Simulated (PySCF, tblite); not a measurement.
**C5H12BrGeN: geometry, infrared bands and NMR shifts**

Wanted: the infrared bands and NMR shifts of C5H12BrGeN (`C=[CH][Ge@@H]([Br])[CH2]N(C)C`), by calculation.

Computed with tblite 0.8.0 and PySCF 2.14.0, with density-fitted response routines of our own, on a single molecule in the gas phase. Atoms are numbered from 0 throughout.

### Step 1. The starting structure

20 atoms, charge 0, multiplicity 1; geometry from: force field or distance geometry start.

Bonds of the start (Å): C0–C1 1.32, C1–Ge2 1.91, Ge2–Br3 2.31, Ge2–C4 1.96, C4–N5 1.48, N5–C6 1.47, N5–C7 1.46, C0–H8 1.09, C0–H9 1.09, C1–H10 1.09, Ge2–H11 1.55, C4–H12 1.11, C4–H13 1.10, C6–H14 1.11, C6–H15 1.11, C6–H16 1.11, C7–H17 1.11, C7–H18 1.11, C7–H19 1.12.

### Step 2. Relaxing the molecule with GFN2-xTB

What the job is given:

```
{"job": {"kind": "relax", "xc": "GFN2-xTB", "basis": "xTB"}, "charge": 0, "multiplicity": 1}
C      1.937800     1.549700     1.070800
C      2.338800     0.293800     0.975600
Ge     1.672200    -0.885400    -0.377600
Br     2.759000    -2.922100    -0.256000
C     -0.251600    -1.173300    -0.107100
N     -0.972000     0.115800    -0.037700
C     -1.210500     0.667200    -1.384300
C     -2.244500    -0.056700     0.665900
H      1.204200     1.945000     0.374200
H      2.320800     2.201200     1.849600
H      3.079400    -0.089500     1.683300
H      1.930200    -0.264100    -1.772900
H     -0.654800    -1.814900    -0.918900
H     -0.338100    -1.734100     0.838500
H     -1.849900    -0.010000    -1.986100
H     -1.717400     1.653000    -1.292300
H     -0.251000     0.836200    -1.908800
H     -2.799300     0.899100     0.715200
H     -2.074700    -0.388200     1.714000
H     -2.883700    -0.811800     0.151600
```

Launch:

```bash
$ OMP_NUM_THREADS=1 python probes_run.py task.json out
```

The driver reads the jobs from task.json and runs them one after another.

The program printed:

```text
step      E/eV     max force
  0    -700.64836    1.013
  1    -700.70468    0.423
  2    -700.74319    0.404
  3    -700.75834    0.356
  4    -700.77648    0.285
  5    -700.79118    0.266
  6    -700.80038    0.205
  7    -700.80527    0.156
  8    -700.80829    0.126
  9    -700.81024    0.091
 10    -700.81195    0.085
 11    -700.81366    0.101
 12    -700.81543    0.107
 13    -700.81689    0.117
 14    -700.81791    0.108
 15    -700.81874    0.086
 16    -700.81958    0.101
 17    -700.82040    0.080
 18    -700.82106    0.065
 19    -700.82154    0.055
 20    -700.82199    0.059
 21    -700.82247    0.065
 22    -700.82293    0.063
 23    -700.82330    0.064
 24    -700.82360    0.055
 25    -700.82390    0.039
 26    -700.82426    0.058
 27    -700.82470    0.086
 28    -700.82524    0.093
 29    -700.82582    0.072
 30    -700.82634    0.064
 31    -700.82669    0.045
 32    -700.82693    0.052
 33    -700.82713    0.042
 34    -700.82734    0.047
 35    -700.82754    0.033
 36    -700.82769    0.031
 37    -700.82784    0.029
 38    -700.82803    0.048
 39    -700.82828    0.057
 40    -700.82857    0.043
 41    -700.82884    0.038
 42    -700.82906    0.031
 43    -700.82924    0.041
 44    -700.82942    0.039
 45    -700.82957    0.037
 46    -700.82971    0.030
 47    -700.82985    0.029
 48    -700.83003    0.034
 49    -700.83027    0.051
 50    -700.83055    0.061
 51    -700.83081    0.045
 52    -700.83103    0.037
 53    -700.83127    0.042
 54    -700.83159    0.050
 55    -700.83198    0.065
 56    -700.83235    0.054
 57    -700.83264    0.037
 58    -700.83289    0.045
 59    -700.83314    0.038
 60    -700.83339    0.038
 61    -700.83365    0.030
 62    -700.83395    0.047
 63    -700.83432    0.056
 64    -700.83476    0.063
 65    -700.83502    0.076
 66    -700.83530    0.056
 67    -700.83562    0.036
 68    -700.83602    0.041
 69    -700.83650    0.055
 70    -700.83721    0.080
 71    -700.83809    0.085
 72    -700.83894    0.053
 73    -700.83954    0.053
 74    -700.84008    0.052
 75    -700.84068    0.114
 76    -700.83959    0.260
 77    -700.84227    0.115
 78    -700.84309    0.092
 79    -700.84526    0.132
 80    -700.84604    0.060
 81    -700.84696    0.060
 82    -700.85033    0.081
 83    -700.85185    0.068
 84    -700.85360    0.081
 85    -700.85603    0.100
 86    -700.84567    0.539
 87    -700.85936    0.191
 88    -700.86114    0.095
 89    -700.86484    0.156
 90    -700.86595    0.105
 91    -700.86687    0.147
 92    -700.86742    0.143
 93    -700.86809    0.060
 94    -700.86888    0.052
 95    -700.86902    0.042
 96    -700.86924    0.026
 97    -700.86938    0.026
 98    -700.86956    0.042
 99    -700.86977    0.044
100    -700.87004    0.043
101    -700.87037    0.055
102    -700.87077    0.070
103    -700.87125    0.068
104    -700.87180    0.058
105    -700.87237    0.043
106    -700.87281    0.037
107    -700.87300    0.067
108    -700.87325    0.068
109    -700.87345    0.046
110    -700.87377    0.016
111    -700.87390    0.017
112    -700.87402    0.020
113    -700.87412    0.021
114    -700.87424    0.023
115    -700.87439    0.024
116    -700.87456    0.022
117    -700.87468    0.017
118    -700.87474    0.022
119    -700.87477    0.015
120    -700.87479    0.012
121    -700.87481    0.007
```

Step by step: (not every step is listed)

```csv
step,energy from step 0 (eV),largest force (eV/Å)
0,0.0000,1.0128
1,-0.0563,0.4226
2,-0.0948,0.4037
3,-0.1100,0.3559
4,-0.1281,0.2852
5,-0.1428,0.2657
6,-0.1520,0.2052
7,-0.1569,0.1563
8,-0.1599,0.1263
18,-0.1727,0.0646
28,-0.1769,0.0926
38,-0.1797,0.0477
48,-0.1817,0.0341
58,-0.1845,0.0448
68,-0.1877,0.0410
78,-0.1947,0.0917
88,-0.2128,0.0946
98,-0.2212,0.0422
108,-0.2249,0.0681
116,-0.2262,0.0220
117,-0.2263,0.0168
118,-0.2264,0.0222
119,-0.2264,0.0150
120,-0.2264,0.0116
121,-0.2264,0.0073
```

Distances of close pairs at the start and the end, largest changes first:

```csv
bond,before (Å),after (Å),change (Å)
C1–Ge2,1.915,1.964,+0.049
Ge2–C4,1.964,2.003,+0.039
C4–N5,1.478,1.446,-0.032
N5–C6,1.475,1.447,-0.028
C6–H15,1.112,1.089,-0.023
C7–H18,1.112,1.089,-0.023
C7–H17,1.106,1.089,-0.017
C6–H16,1.106,1.092,-0.014
```

The next job starts from the end point, and lists it.

### Step 3. Infrared spectrum with GFN2-xTB

What the job is given:

```
{"job": {"kind": "ir", "xc": "GFN2-xTB", "basis": "xTB"}, "charge": 0, "multiplicity": 1}
C      1.817291     1.435400     1.249293
C      2.491038     0.547983     0.537333
Ge     1.627265    -0.937450    -0.414146
Br     2.633304    -2.876302     0.326704
C     -0.330511    -1.179773    -0.068080
N     -1.023492     0.086186     0.026720
C     -1.036418     0.778681    -1.243499
C     -2.370530    -0.096207     0.534944
H      0.742255     1.392137     1.325063
H      2.308468     2.240542     1.775701
H      3.571201     0.605025     0.473586
H      2.015071    -0.950767    -1.899143
H     -0.771585    -1.843609    -0.833366
H     -0.421832    -1.693574     0.893888
H     -1.523413     0.194474    -2.039538
H     -1.564167     1.724593    -1.130423
H     -0.009668     0.993659    -1.547137
H     -2.845223     0.878451     0.640978
H     -2.324794    -0.568317     1.515552
H     -2.989409    -0.720454    -0.127464
```

The program printed:

```text
mode    cm-1     km/mol
  1      42.3      1.99
  2      58.5      0.50
  3      66.0      1.99
  4      71.6      2.14
  5     102.6      2.70
  6     136.5      5.74
  7     170.0      3.68
  8     226.6      0.19
  9     242.4      0.49
 10     267.8      6.07
 11     307.2     16.70
 12     328.3     26.84
 13     380.4      6.31
 14     442.6      4.21
 15     468.8     29.33
 16     542.2     11.86
 17     608.4     65.90
 18     639.8    111.01
 19     673.9    262.45
 20     792.8     70.82
 21     879.6     14.52
 22     921.6     12.96
 23     994.2      8.41
 24    1020.6     18.13
 25    1038.9      4.56
 26    1055.9     17.20
 27    1077.8      3.89
 28    1115.0     12.83
 29    1165.3     10.05
 30    1232.2     29.83
 31    1243.8      1.44
 32    1261.3      3.60
 33    1289.3     11.97
 34    1395.5      1.83
 35    1414.7      0.86
 36    1425.6      0.97
 37    1449.0      1.28
 38    1479.3      4.21
 39    1486.2      5.14
 40    1492.5      1.76
 41    1496.4      8.32
 42    1650.6      1.84
 43    1760.4    406.73
 44    2773.7     54.43
 45    2852.2     33.68
 46    2864.6    130.62
 47    2931.2     42.76
 48    2971.1     54.48
 49    3011.8     10.02
 50    3015.7     20.37
 51    3016.6     39.56
 52    3018.1     64.97
 53    3065.4     28.66
 54    3102.3     18.01
```

Which atoms move in the most intense modes:

```csv
cm⁻¹,km/mol,atoms
608,65.9,"H11 46 %, C4 26 %, H12 12 %"
640,111.0,"C4 35 %, H11 30 %, Ge2 11 %"
674,262.4,H11 89 %
793,70.8,"C4 30 %, H13 28 %, H12 26 %"
1760,406.7,H11 98 %
2865,130.6,"H19 81 %, H14 12 %"
2971,54.5,H16 93 %
3018,65.0,"H15 71 %, H18 14 %"
```

### Step 4. NMR shieldings: PBE0/pcSseg-1

The job, as its differences from that of step 3:

```diff
@@ -1,2 +1,2 @@
-{"job": {"kind": "ir", "xc": "GFN2-xTB", "basis": "xTB"}, "charge": 0, "multiplicity": 1}
+{"job": {"kind": "nmr", "xc": "PBE0", "basis": "pcSseg-1"}, "charge": 0, "multiplicity": 1}
 C      1.817291     1.435400     1.249293
```

With the program's defaults for keys left out, this is: GIAO PBE0/pcSseg-1 NMR shielding, non-relativistic, gas phase.

The program printed:

```text
coarse grid: 75432 points
cycle   1  E = -4902.1824116193  dE = -1.197e+00  |g| = 1.149e+00  |ddm| = 4.081e+00
cycle   2  E = -4902.1503328210  dE =  3.208e-02  |g| = 1.044e+00  |ddm| = 1.213e+00
cycle   3  E = -4902.2714102742  dE = -1.211e-01  |g| = 2.053e-01  |ddm| = 8.414e-01
cycle   4  E = -4902.2771785765  dE = -5.768e-03  |g| = 5.293e-02  |ddm| = 1.834e-01
cycle   5  E = -4902.2776264210  dE = -4.478e-04  |g| = 1.942e-02  |ddm| = 5.282e-02
cycle   6  E = -4902.2777136328  dE = -8.721e-05  |g| = 3.531e-03  |ddm| = 1.615e-02
cycle   7  E = -4902.2777160268  dE = -2.394e-06  |g| = 1.372e-03  |ddm| = 3.795e-03
final grid: 157608 points
cycle   8  E = -4902.2776408275  dE =  5.557e-07  |g| = 2.183e-03  |ddm| = 3.623e-03
cycle   9  E = -4902.2776388326  dE =  1.995e-06  |g| = 3.609e-03  |ddm| = 4.319e-03
cycle  10  E = -4902.2776419264  dE = -3.094e-06  |g| = 2.363e-04  |ddm| = 2.715e-03
cycle  11  E = -4902.2776419396  dE = -1.329e-08  |g| = 2.397e-05  |ddm| = 2.080e-04
cycle  12  E = -4902.2776419398  dE = -1.182e-10  |g| = 1.011e-05  |ddm| = 3.684e-05
converged SCF energy = -4902.2776419398

GIAO shielding tensors (ppm)
atom      isotropic    diamagn.    paramagn.     s11        s22        s33       span
  0 C       42.958     257.287    -214.329    -78.615     42.328    165.159    243.774
  1 C       41.349     260.502    -219.153    -69.039     40.821    152.265    221.303
  2 Ge    1361.279    2754.039   -1392.760   1262.679   1393.413   1427.745    165.066
  3 Br    2750.291    3123.493    -373.202   2650.210   2713.702   2886.961    236.751
  4 C      124.522     251.822    -127.300     85.457    109.566    178.544     93.088
  5 N      225.813     322.170     -96.358    189.848    237.802    249.788     59.939
  6 C      137.185     249.601    -112.416    111.881    118.272    181.402     69.521
  7 C      135.509     246.158    -110.649    108.321    112.112    186.094     77.773
  8 H       24.552      34.690     -10.138     20.451     23.585     29.620      9.169
  9 H       25.192      28.506      -3.314     22.631     24.228     28.716      6.084
 10 H       25.113      29.317      -4.204     23.169     23.419     28.751      5.582
 11 H       25.679      28.176      -2.497     18.048     22.336     36.654     18.606
 12 H       28.959      31.581      -2.622     23.963     30.688     32.226      8.263
 13 H       28.558      32.414      -3.857     23.045     29.956     32.673      9.628
 14 H       29.847      30.938      -1.091     26.426     27.692     35.423      8.997
 15 H       29.249      31.460      -2.211     25.410     26.144     36.193     10.783
 16 H       29.189      32.789      -3.600     24.157     29.922     33.489      9.332
 17 H       29.220      29.941      -0.721     24.812     26.177     36.672     11.860
 18 H       29.168      30.245      -1.077     24.640     27.088     35.777     11.137
 19 H       29.914      29.225       0.689     26.698     27.193     35.850      9.152
```

It took 2 min on 1 thread of Arm Neoverse N1, shared host; peak memory 1.1 GiB.

Shifts follow as δ = σ(reference) − σ, with reference shieldings (ppm) from runs at the same level and on the same kind of geometry: ¹H TMS 31.72, ¹³C TMS 186.9, ¹⁵N NH3 267.7, ⁷³Ge GeMe4 1331, ⁷⁹Br HBr 2622. The references are single molecules in the gas phase, so shifts against H2O, NH3, PH3, H3PO4 or CFCl3 are not on the usual liquid scales and can be off by tens of ppm. Atoms listed in one row are averaged.

```csv
atoms,environment,σ (ppm),δ (ppm)
C1,alkene CH,41.3,145.6
C0,terminal =CH2 carbon,43.0,144.0
C4,sp3 CH2 bonded to Ge and N,124.5,62.4
"C6, C7",methyl carbon bonded to N,136.3,50.6
H8,hydrogen on a terminal =CH2 carbon,24.55,7.17
H10,hydrogen on an alkene CH,25.11,6.60
H9,hydrogen on a terminal =CH2 carbon,25.19,6.53
H11,"hydrogen on a germanium bonded to 2 C, Br",25.68,6.04
H13,hydrogen on an sp3 CH2 bonded to Ge and N,28.56,3.16
H12,hydrogen on an sp3 CH2 bonded to Ge and N,28.96,2.76
"H14, H15, H16, H17, H18, H19",hydrogen on a methyl carbon bonded to N,29.43,2.29
Ge2,"germanium bonded to 2 C, Br, H",1361,-30
Br3,bromine bonded to Ge,2750,-128
N5,amine nitrogen,225.8,41.9
```

Charges from the same density, by scheme (e):

```csv
atoms,Mulliken,IAO,Hirshfeld,ESP fit
C0,-0.12,-0.27,-0.08,-0.22
C1,-0.51,-0.38,-0.13,-0.24
Ge2,0.77,0.73,0.36,0.17
Br3,-0.39,-0.29,-0.18,-0.20
C4,-0.29,-0.38,-0.10,-0.17
N5,-0.60,-0.24,-0.09,0.10
"C6, C7",-0.09,-0.30,-0.07,-0.52
```

Mayer bond orders: C0–C1 1.94, C1–Ge2 0.90, Ge2–Br3 0.89, Ge2–C4 0.92, C4–N5 0.95, N5–C6 0.96, N5–C7 0.97.

### Step 5. Summary of results

| quantity | value |
| --- | --- |
| strongest single infrared mode (GFN2-xTB) | 1760 cm⁻¹, 407 km/mol |
| zero-point energy (GFN2-xTB) | 98.0 kcal/mol |
| ¹³C shifts against TMS (PBE0/pcSseg-1, means over atoms taken as alike) | 145.6, 144.0, 62.4, 50.6 ppm |
| ¹H shifts against TMS (PBE0/pcSseg-1, means over atoms taken as alike) | 7.17, 6.60, 6.53, 6.04, 3.16, 2.76, 2.29 ppm |
| ⁷³Ge shifts against GeMe4 (PBE0/pcSseg-1) | -30 ppm |
| ⁷⁹Br shifts against HBr (PBE0/pcSseg-1) | -128 ppm |
| ¹⁵N shifts against NH3 (PBE0/pcSseg-1) | 41.9 ppm |

**Reading.** Over 121 steps the energy fell by 0.226 eV; of the close pairs, C1–Ge2 changed most, 1.915 to 1.964 Å. All 54 modes are real, so the xTB geometry is a minimum. The strongest single mode, at 1760 cm⁻¹, moves mainly H11. Unscaled tight-binding wavenumbers are off by several per cent, some by more. Its intensities can rank the bands wrongly. The most deshielded carbon is C1 (alkene CH), at 145.6 ppm: the olefinic region. Spin-orbit coupling is left out, which matters for shieldings and couplings at and beside the heavy atoms.
